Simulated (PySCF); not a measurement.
# C₄H₁₂Au−: ligand-field states

Wanted: ligand-field states for C₄H₁₂Au−.

Computed with PySCF 2.14.0 and routines of our own; the level stands in each step. Atoms count from 0.

### 1 The system as given

17 atoms, charge -1, states of the metal's open shell are computed; geometry from: model start, shaken.

### 2 Geometry optimisation at PBE0-D3(BJ)/def2-SVP

The job: settings as JSON, then the geometry in Å.

```
{"job": {"xc": "PBE0", "basis": "def2-SVP", "d3": "d3bj", "grid": 1, "maxiter": 45, "kind": "geom"}, "charge": -1, "metal": "Au", "open_shell": "d8"}
Au     0.000020     0.004480    -0.004110
C      2.176640    -0.006820    -0.014870
H      2.567120     1.053770    -0.007380
H      2.556910    -0.509480     0.900530
H      2.567800    -0.530790    -0.895620
C     -2.179570    -0.020160    -0.006860
H     -2.594740    -1.053010    -0.027630
H     -2.569750     0.497820     0.899250
H     -2.563870     0.514030    -0.932930
C     -0.008080     2.189270     0.001700
H     -0.022950     2.559060     1.018980
H      0.883040     2.582140    -0.528940
H     -0.895660     2.579490    -0.525590
C     -0.001680    -2.188340     0.000960
H     -0.018380    -2.565080    -1.013280
H      0.871970    -2.553330     0.518620
H     -0.904800    -2.536220     0.528260
```

Run with:

```sh
> OMP_NUM_THREADS=1 python lf_run.py task.json out
```

The driver reads the jobs from task.json and runs them one after another.

The program printed:

```text
step   0  E = -295.03915308  max force = 0.030043
step   1  E = -295.04528810  max force = 0.008432
step   2  E = -295.04330385  max force = 0.010138
step   3  E = -295.04615073  max force = 0.003332
step   4  E = -295.04666835  max force = 0.001113
step   5  E = -295.04670620  max force = 0.000533
step   6  E = -295.04672187  max force = 0.000365
step   7  E = -295.04675452  max force = 0.000961
step   8  E = -295.04679876  max force = 0.001890
step   9  E = -295.04689328  max force = 0.003064
step  10  E = -295.04700987  max force = 0.003072
step  11  E = -295.04725082  max force = 0.001460
step  12  E = -295.04729354  max force = 0.000861
step  13  E = -295.04730901  max force = 0.000354
step  14  E = -295.04732443  max force = 0.000347
step  15  E = -295.04733379  max force = 0.000668
step  16  E = -295.04734075  max force = 0.001000
step  17  E = -295.04728394  max force = 0.001186
step  18  E = -295.04732801  max force = 0.000918
step  19  E = -295.04732627  max force = 0.000522
step  20  E = -295.04732099  max force = 0.000329
step  21  E = -295.04731436  max force = 0.000325
step  22  E = -295.04731064  max force = 0.000181
step  23  E = -295.04730854  max force = 0.000097
optimisation converged
```

Run time: 4.6 min. Hardware: 1 thread of Arm Neoverse V2, shared host; peak memory 0.57 GiB.

The steps of the relaxation: (the energy doesn't fall at every step)

```csv
step,energy from step 0 (eV),largest force component (eV/Å)
0,0.0000,1.5449
1,-0.1669,0.4336
2,-0.1129,0.5213
3,-0.1904,0.1713
4,-0.2045,0.0572
5,-0.2055,0.0274
6,-0.2060,0.0188
7,-0.2068,0.0494
8,-0.2080,0.0972
9,-0.2106,0.1576
10,-0.2138,0.1580
11,-0.2204,0.0751
12,-0.2215,0.0443
13,-0.2219,0.0182
14,-0.2224,0.0178
15,-0.2226,0.0343
16,-0.2228,0.0514
17,-0.2213,0.0610
18,-0.2225,0.0472
19,-0.2224,0.0268
20,-0.2223,0.0169
21,-0.2221,0.0167
22,-0.2220,0.0093
23,-0.2219,0.0050
```

Distances of close pairs at the start and the end, largest changes first:

```csv
bond,before (Å),after (Å),change (Å)
Au0–C13,2.193,2.114,-0.079
Au0–C9,2.185,2.114,-0.071
Au0–C5,2.180,2.113,-0.066
Au0–C1,2.177,2.113,-0.063
C5–H8,1.136,1.106,-0.030
C1–H2,1.130,1.105,-0.026
C13–H15,1.079,1.104,+0.025
C13–H14,1.082,1.106,+0.024
```

The end geometry:

```
Au   -0.00778    0.00086   -0.00634
C     2.09593    0.15309    0.12598
H     2.46153    1.19433    0.08031
H     2.45598   -0.29261    1.07196
H     2.57639   -0.41241   -0.69400
C    -2.11137   -0.15127   -0.14072
H    -2.47676   -1.19297   -0.10444
H    -2.59294    0.40717    0.68348
H    -2.47066    0.30234   -1.08322
C    -0.15262    2.10663   -0.11427
H     0.30753    2.57010    0.77822
H     0.40280    2.48730   -0.99156
H    -1.19333    2.46933   -0.18693
C     0.13649   -2.10471    0.10679
H    -0.32855   -2.57233   -0.78091
H     1.17698   -2.46826    0.17806
H    -0.41560   -2.47976    0.98867
```

```csv
at the end point,value
point group (found at 0.08 Å tolerance),C4h
"rotational constants (GHz, main isotopes)","3.260, 3.258, 1.699"
```

### 3 Ligand-field states: state-averaged CASSCF in dichloromethane

The job: settings as JSON, then the geometry in Å.

```
{"job": {"kind": "lf", "basis": {"metal": "x2c-TZVPall", "ligand": "x2c-SVPall"}, "nevpt": true, "solvent": "dichloromethane"}, "charge": -1, "metal": "Au", "open_shell": "d8"}
Au     0.000000     0.000000     0.000000
C      2.113438     0.000000    -0.000000
H      2.549900     1.014503    -0.000000
H      2.498911    -0.536224     0.886975
H      2.498911    -0.536224    -0.886975
C     -2.113438    -0.000000     0.000000
H     -2.549900    -1.014503     0.000000
H     -2.498911     0.536224     0.886975
H     -2.498911     0.536224    -0.886975
C     -0.000000     2.113438    -0.000000
H      0.536224     2.498911     0.886975
H      0.536224     2.498911    -0.886975
H     -1.014503     2.549900    -0.000000
C      0.000000    -2.113438     0.000000
H     -0.536224    -2.498911    -0.886975
H      1.014503    -2.549900     0.000000
H     -0.536224    -2.498911     0.886975
```

Method: state-averaged CASSCF of the metal d shell, SC-NEVPT2 on the averaged canonical orbitals, state-interaction spin-orbit coupling.

The program printed:

```text
basis functions 197, electrons 116, active (8e, 5o)
stage 1: DIIS on the effective Fock matrix, level shift 0.30
cycle   1  E = -19167.0220591914  dE = -1.917e+04  max|g| = 1.642e+00
cycle   2  E = -19168.8936716089  dE = -1.872e+00  max|g| = 1.025e+00
cycle   3  E = -19169.4564865436  dE = -5.628e-01  max|g| = 5.381e-01
cycle   4  E = -19169.6028150628  dE = -1.463e-01  max|g| = 8.222e-02
cycle   5  E = -19169.6115980182  dE = -8.783e-03  max|g| = 7.153e-02
cycle   6  E = -19169.6147462027  dE = -3.148e-03  max|g| = 6.436e-02
cycle   7  E = -19169.6162415039  dE = -1.495e-03  max|g| = 5.360e-02
cycle   8  E = -19169.6175399942  dE = -1.298e-03  max|g| = 4.681e-02
cycle   9  E = -19169.6188624020  dE = -1.322e-03  max|g| = 4.062e-02
cycle  10  E = -19169.6195584920  dE = -6.961e-04  max|g| = 3.334e-02
cycle  11  E = -19169.6204956691  dE = -9.372e-04  max|g| = 2.467e-02
...
cycle  93  E = -19169.9331063389  dE = -2.530e-07  max|g| = 7.025e-05
cycle  94  E = -19169.9331064578  dE = -1.189e-07  max|g| = 6.022e-05
cycle  95  E = -19169.9331065621  dE = -1.043e-07  max|g| = 6.893e-05
cycle  96  E = -19169.9331066708  dE = -1.087e-07  max|g| = 6.921e-05
cycle  97  E = -19169.9331067419  dE = -7.108e-08  max|g| = 4.392e-05
cycle  98  E = -19169.9331067655  dE = -2.356e-08  max|g| = 2.516e-05
cycle  99  E = -19169.9331067706  dE = -5.144e-09  max|g| = 1.301e-05
cycle 100  E = -19169.9331067722  dE = -1.564e-09  max|g| = 1.076e-05
cycle 101  E = -19169.9331067731  dE = -9.277e-10  max|g| = 1.065e-05
cycle 102  E = -19169.9331067741  dE = -1.026e-09  max|g| = 1.013e-05
cycle 104  E = -19169.9331067746  dE = -4.657e-10  max|g| = 9.701e-06
converged average energy = -19169.9331067746

 mult deg   label        CASSCF/cm-1   NEVPT2/cm-1
   1   1   1Bg                 0.0           0.0
   1   1   1Ag           -148098.4        7420.8
   3   2   3Eg            -96217.9       52539.2
   1   2   1Eg            -77286.3       58127.9
   3   1   3Ag            -90846.6       66430.3
   3   1   3Bg            -93190.3       67207.1
   1   1   1Ag            -87919.0       68252.9
   1   1   1Bg            -89036.5       70194.6
   1   1   1Bg            -28340.4       95429.0
   3   1   3Ag            -28747.8       95650.7
   1   1   1Ag              3770.8      113134.3
   1   2   1Eg            -33571.1      116035.0
   3   2   3Eg            -39885.1      116855.8
   1   2   1Eg            -37355.0      117693.3
   3   2   3Eg            -37676.0      118370.3
   1   1   1Ag             -2526.7      123691.1
   3   1   3Bg            -22801.1      131869.8
   1   1   1Bg            -16187.0      136691.9
   1   1   1Ag             -8054.0      141479.6

spin-orbit levels / cm-1
      0.00  x1  1Bg 1.00
   6997.06  x1  1Ag 0.99
  50897.91  x2  3Eg 1.00
  51937.07  x2  3Eg 0.94 1Eg 0.06
  53783.73  x2  3Eg 1.00
  58320.06  x2  1Eg 0.93 3Eg 0.06
  66430.90  x2  3Ag 1.00
  66455.75  x1  3Ag 0.99
  67008.80  x2  3Bg 1.00
  67020.39  x1  3Bg 1.00
  68253.55  x1  1Ag 1.00
  69988.13  x1  1Bg 1.00
  95185.25  x1  3Ag 0.98
  95433.30  x1  1Bg 1.00
  95651.36  x2  3Ag 1.00
 113549.86  x1  1Ag 0.98
 114877.50  x2  1Eg 0.58 3Eg 0.29 3Eg 0.07
 115444.10  x2  3Eg 0.94 3Eg 0.06
 116162.86  x2  1Eg 0.36 3Eg 0.29 1Eg 0.20
 116478.25  x2  3Eg 0.71 3Eg 0.29
 119003.16  x2  3Eg 0.54 1Eg 0.21 3Eg 0.18
 119100.53  x2  3Eg 0.71 3Eg 0.29
 119324.81  x2  1Eg 0.51 3Eg 0.25 3Eg 0.23
 119830.05  x2  3Eg 0.94 3Eg 0.06
 123870.80  x1  1Ag 0.99
 132069.37  x2  3Bg 1.00
 132078.22  x1  3Bg 1.00
 136876.29  x1  1Bg 1.00
 141752.04  x1  1Ag 1.00
```

Wall time 80 s (1 thread of Arm Neoverse V2, shared host); peak memory 0.75 GiB.

Warnings kept with the result: an active orbital is not mainly the metal shell.

An active orbital is only 0 % metal, under the run's own bar for a metal shell, so levels, ζ, ground spin and magnetism of this run may not be those of the metal's shell and are not read here.

### 4 Ligand-field states: state-averaged CASSCF (basis x2c-TZVPall) in dichloromethane

Settings changed since step 3:

```diff
@@ -1,2 +1,2 @@
-{"job": {"kind": "lf", "basis": {"metal": "x2c-TZVPall", "ligand": "x2c-SVPall"}, "nevpt": true, "solvent": "dichloromethane"}, "charge": -1, "metal": "Au", "open_shell": "d8"}
+{"job": {"kind": "lf", "basis": "x2c-TZVPall", "nevpt": true, "solvent": "dichloromethane"}, "charge": -1, "metal": "Au", "open_shell": "d8"}
 Au     0.000000     0.000000     0.000000
```

Method: state-averaged CASSCF of the metal d shell, SC-NEVPT2 on the averaged canonical orbitals, state-interaction spin-orbit coupling.

The program printed:

```text
basis functions 277, electrons 116, active (8e, 5o)
stage 1: DIIS on the effective Fock matrix, level shift 0.30
cycle   1  E = -19167.1928315607  dE = -1.917e+04  max|g| = 1.858e+00
cycle   2  E = -19169.0961517642  dE = -1.903e+00  max|g| = 1.018e+00
cycle   3  E = -19169.6696347616  dE = -5.735e-01  max|g| = 5.510e-01
cycle   4  E = -19169.8225233525  dE = -1.529e-01  max|g| = 6.092e-02
cycle   5  E = -19169.8312323548  dE = -8.709e-03  max|g| = 4.438e-02
cycle   6  E = -19169.8336960128  dE = -2.464e-03  max|g| = 4.036e-02
cycle   7  E = -19169.8347382928  dE = -1.042e-03  max|g| = 3.381e-02
cycle   8  E = -19169.8353500917  dE = -6.118e-04  max|g| = 2.935e-02
cycle   9  E = -19169.8359161537  dE = -5.661e-04  max|g| = 2.563e-02
cycle  10  E = -19169.8361892957  dE = -2.731e-04  max|g| = 2.125e-02
cycle  11  E = -19169.8363204961  dE = -1.312e-04  max|g| = 1.658e-02
...
cycle  93  E = -19170.1179603841  dE = -2.858e-06  max|g| = 4.398e-04
cycle  94  E = -19170.1179615325  dE = -1.148e-06  max|g| = 2.164e-04
cycle  95  E = -19170.1179618024  dE = -2.699e-07  max|g| = 1.177e-04
cycle  96  E = -19170.1179618714  dE = -6.893e-08  max|g| = 4.752e-05
cycle  97  E = -19170.1179618962  dE = -2.480e-08  max|g| = 2.492e-05
cycle  98  E = -19170.1179619059  dE = -9.753e-09  max|g| = 2.207e-05
cycle  99  E = -19170.1179619135  dE = -7.582e-09  max|g| = 1.892e-05
cycle 100  E = -19170.1179619221  dE = -8.575e-09  max|g| = 2.139e-05
cycle 101  E = -19170.1179619289  dE = -6.836e-09  max|g| = 1.720e-05
cycle 102  E = -19170.1179619324  dE = -3.500e-09  max|g| = 1.232e-05
cycle 103  E = -19170.1179619337  dE = -1.281e-09  max|g| = 6.706e-06
converged average energy = -19170.1179619337

 mult deg   label        CASSCF/cm-1   NEVPT2/cm-1
   1   1   1Ag                 0.0           0.0
   1   1   1Bg            142533.1       43032.7
   3   2   3Eg             50272.9       43342.5
   1   2   1Eg             67664.3       46918.0
   3   1   3Ag             55484.5       56560.5
   3   1   3Bg             53154.3       57173.2
   1   1   1Ag             58287.5       58318.6
   1   1   1Bg             57077.1       60005.0
   3   1   3Ag            114052.8       82532.6
   1   1   1Bg            114450.3       83135.7
   1   1   1Ag            141017.9       99272.6
   1   2   1Eg            110745.6      103403.9
   3   2   3Eg            104480.1      104994.1
   1   2   1Eg            107049.0      105757.7
   3   2   3Eg            106409.5      106020.1
   1   1   1Ag            147536.6      115474.3
   3   1   3Bg            122775.5      118099.1
   1   1   1Bg            129234.8      122688.5
   1   1   1Ag            137758.8      128048.9

spin-orbit levels / cm-1
      0.00  x1  1Ag 0.99
  42141.83  x2  3Eg 1.00
  43002.18  x1  3Eg 0.88 1Eg 0.12
  43002.19  x1  3Eg 0.88 1Eg 0.12
  43452.68  x1  1Bg 1.00
  44990.89  x2  3Eg 1.00
  47699.08  x1  1Eg 0.88 3Eg 0.12
  47699.09  x1  1Eg 0.88 3Eg 0.12
  56981.66  x2  3Ag 1.00
  57014.09  x1  3Ag 0.99
  57393.83  x2  3Bg 1.00
  57406.15  x1  3Bg 1.00
  58739.74  x1  1Ag 1.00
  60217.49  x1  1Bg 1.00
  82495.70  x1  3Ag 0.98
  82953.74  x2  3Ag 1.00
  83559.57  x1  1Bg 1.00
 100084.36  x1  1Ag 0.98
 102895.57  x1  1Eg 0.72 3Eg 0.18 3Eg 0.07
 102895.60  x1  1Eg 0.72 3Eg 0.18 3Eg 0.07
 104042.69  x2  3Eg 0.89 3Eg 0.11
 104570.09  x1  1Eg 0.40 3Eg 0.38 3Eg 0.13
 104570.12  x1  1Eg 0.40 3Eg 0.38 3Eg 0.13
 104626.37  x2  3Eg 0.70 3Eg 0.30
 107023.30  x1  3Eg 0.68 1Eg 0.19 3Eg 0.13
 107023.34  x1  3Eg 0.68 1Eg 0.19 3Eg 0.13
 107573.75  x2  3Eg 0.70 3Eg 0.30
 107772.98  x1  1Eg 0.57 3Eg 0.31 3Eg 0.12
 107773.01  x1  1Eg 0.57 3Eg 0.31 3Eg 0.12
 107864.58  x2  3Eg 0.89 3Eg 0.11
```

It took 2.5 min on 1 thread of Arm Neoverse V2, shared host; peak memory 1.1 GiB.

Warnings kept with the result: an active orbital is not mainly the metal shell.

An active orbital is only 0 % metal, under the run's own bar for a metal shell, so levels, ζ, ground spin and magnetism of this run may not be those of the metal's shell and are not read here.

### 5 Ligand-field states: state-averaged CASSCF (avg hs) in dichloromethane

Settings changed since step 4:

```diff
@@ -1,2 +1,2 @@
-{"job": {"kind": "lf", "basis": "x2c-TZVPall", "nevpt": true, "solvent": "dichloromethane"}, "charge": -1, "metal": "Au", "open_shell": "d8"}
+{"job": {"kind": "lf", "basis": {"metal": "x2c-TZVPall", "ligand": "x2c-SVPall"}, "nevpt": true, "solvent": "dichloromethane", "avg": "hs"}, "charge": -1, "metal": "Au", "open_shell": "d8"}
 Au     0.000000     0.000000     0.000000
```

With the program's defaults for keys left out, this is: state-averaged CASSCF of the metal d shell, SC-NEVPT2 on the averaged canonical orbitals, state-interaction spin-orbit coupling.

The program printed:

```text
basis functions 197, electrons 116, active (8e, 5o)
stage 1: DIIS on the effective Fock matrix, level shift 0.30
cycle   1  E = -19167.0344614940  dE = -1.917e+04  max|g| = 1.642e+00
cycle   2  E = -19168.9169736967  dE = -1.883e+00  max|g| = 1.025e+00
cycle   3  E = -19169.4780822938  dE = -5.611e-01  max|g| = 5.359e-01
cycle   4  E = -19169.6185715596  dE = -1.405e-01  max|g| = 8.240e-02
cycle   5  E = -19169.6277795513  dE = -9.208e-03  max|g| = 7.225e-02
cycle   6  E = -19169.6311289479  dE = -3.349e-03  max|g| = 6.397e-02
cycle   7  E = -19169.6320046614  dE = -8.757e-04  max|g| = 5.180e-02
cycle   8  E = -19169.6330911299  dE = -1.086e-03  max|g| = 4.542e-02
cycle   9  E = -19169.6349245563  dE = -1.833e-03  max|g| = 4.052e-02
cycle  10  E = -19169.6358202616  dE = -8.957e-04  max|g| = 3.461e-02
cycle  11  E = -19169.6361141767  dE = -2.939e-04  max|g| = 2.597e-02
...
cycle 103  E = -19169.9537842022  dE = -1.348e-08  max|g| = 3.959e-05
cycle 104  E = -19169.9537842146  dE = -1.246e-08  max|g| = 3.862e-05
cycle 105  E = -19169.9537842297  dE = -1.512e-08  max|g| = 4.857e-05
cycle 107  E = -19169.9537842408  dE = -1.108e-08  max|g| = 2.596e-05
cycle 108  E = -19169.9537842481  dE = -7.276e-09  max|g| = 2.354e-05
cycle 109  E = -19169.9537842517  dE = -3.602e-09  max|g| = 2.155e-05
cycle 110  E = -19169.9537842599  dE = -8.240e-09  max|g| = 2.361e-05
cycle 111  E = -19169.9537842671  dE = -7.152e-09  max|g| = 2.437e-05
cycle 112  E = -19169.9537842711  dE = -4.020e-09  max|g| = 1.879e-05
cycle 113  E = -19169.9537842731  dE = -1.950e-09  max|g| = 1.007e-05
cycle 114  E = -19169.9537842741  dE = -1.000e-09  max|g| = 5.182e-06
converged average energy = -19169.9537842741

 mult deg   label        CASSCF/cm-1   NEVPT2/cm-1
   1   1   1Bg                 0.0           0.0
   1   1   1Ag           -148340.1        7877.2
   3   2   3Eg            -96346.3       52885.6
   1   2   1Eg            -76266.1       58217.1
   3   1   3Ag            -91829.8       67561.0
   3   1   3Bg            -93901.3       68072.4
   1   1   1Ag            -89027.7       69307.1
   1   1   1Bg            -89868.7       71016.4
   1   1   1Bg            -28716.1       96116.0
   3   1   3Ag            -29121.5       96273.9
   1   1   1Ag              3861.8      114372.2
   1   2   1Eg            -34009.8      116609.3
   3   2   3Eg            -40449.4      117861.8
   1   2   1Eg            -37961.7      118765.9
   3   2   3Eg            -38129.2      119185.3
   1   1   1Ag             -2354.7      124677.4
   3   1   3Bg            -22860.7      132742.5
   1   1   1Bg            -16106.3      137634.6
   1   1   1Ag             -7743.4      142874.8

spin-orbit levels / cm-1
      0.00  x1  1Bg 1.00
   7472.25  x1  1Ag 0.99
  51270.05  x2  3Eg 1.00
  52287.22  x2  3Eg 0.93 1Eg 0.06
  54121.40  x2  3Eg 1.00
  58424.69  x2  1Eg 0.93 3Eg 0.07
  67561.63  x2  3Ag 1.00
  67577.10  x1  3Ag 0.99
  67880.86  x2  3Bg 1.00
  67892.53  x1  3Bg 1.00
  69307.71  x1  1Ag 1.00
  70817.12  x1  1Bg 1.00
  95830.97  x1  3Ag 0.98
  96119.62  x1  1Bg 1.00
  96274.48  x2  3Ag 1.00
 114775.25  x1  1Ag 0.98
 115604.92  x1  1Eg 0.68 3Eg 0.21 3Eg 0.08
 115604.97  x1  1Eg 0.68 3Eg 0.21 3Eg 0.08
 116428.17  x2  3Eg 0.94 3Eg 0.06
 117108.62  x1  3Eg 0.38 1Eg 0.37 1Eg 0.13
 117108.66  x1  3Eg 0.38 1Eg 0.37 1Eg 0.13
 117396.22  x2  3Eg 0.77 3Eg 0.23
 119808.82  x1  3Eg 0.70 1Eg 0.19 3Eg 0.09
 119808.84  x1  3Eg 0.70 1Eg 0.19 3Eg 0.09
 119994.34  x2  3Eg 0.77 3Eg 0.23
 120294.34  x1  1Eg 0.58 3Eg 0.31 3Eg 0.10
 120294.35  x1  1Eg 0.58 3Eg 0.31 3Eg 0.10
 120658.95  x2  3Eg 0.94 3Eg 0.06
 124858.69  x1  1Ag 0.99
 132935.25  x2  3Bg 1.00
```

Wall time 81 s (1 thread of Arm Neoverse V2, shared host); peak memory 0.85 GiB.

Warnings kept with the result: an active orbital is not mainly the metal shell.

An active orbital is only 0 % metal, under the run's own bar for a metal shell, so levels, ζ, ground spin and magnetism of this run may not be those of the metal's shell and are not read here.

### 6 Outcome

```
                            quantity                 value
                         point group                   C4h
rotational constants (main isotopes)  3.26, 3.26, 1.70 GHz
```

What this shows: Over 23 steps the energy fell by 0.222 eV; of the close pairs, Au0–C13 changed most, 2.193 to 2.114 Å. No frequency check was run at this level, so the end point may be a saddle. Steps 3, 4, 5 are set aside: its active space failed the test for the metal's shell.
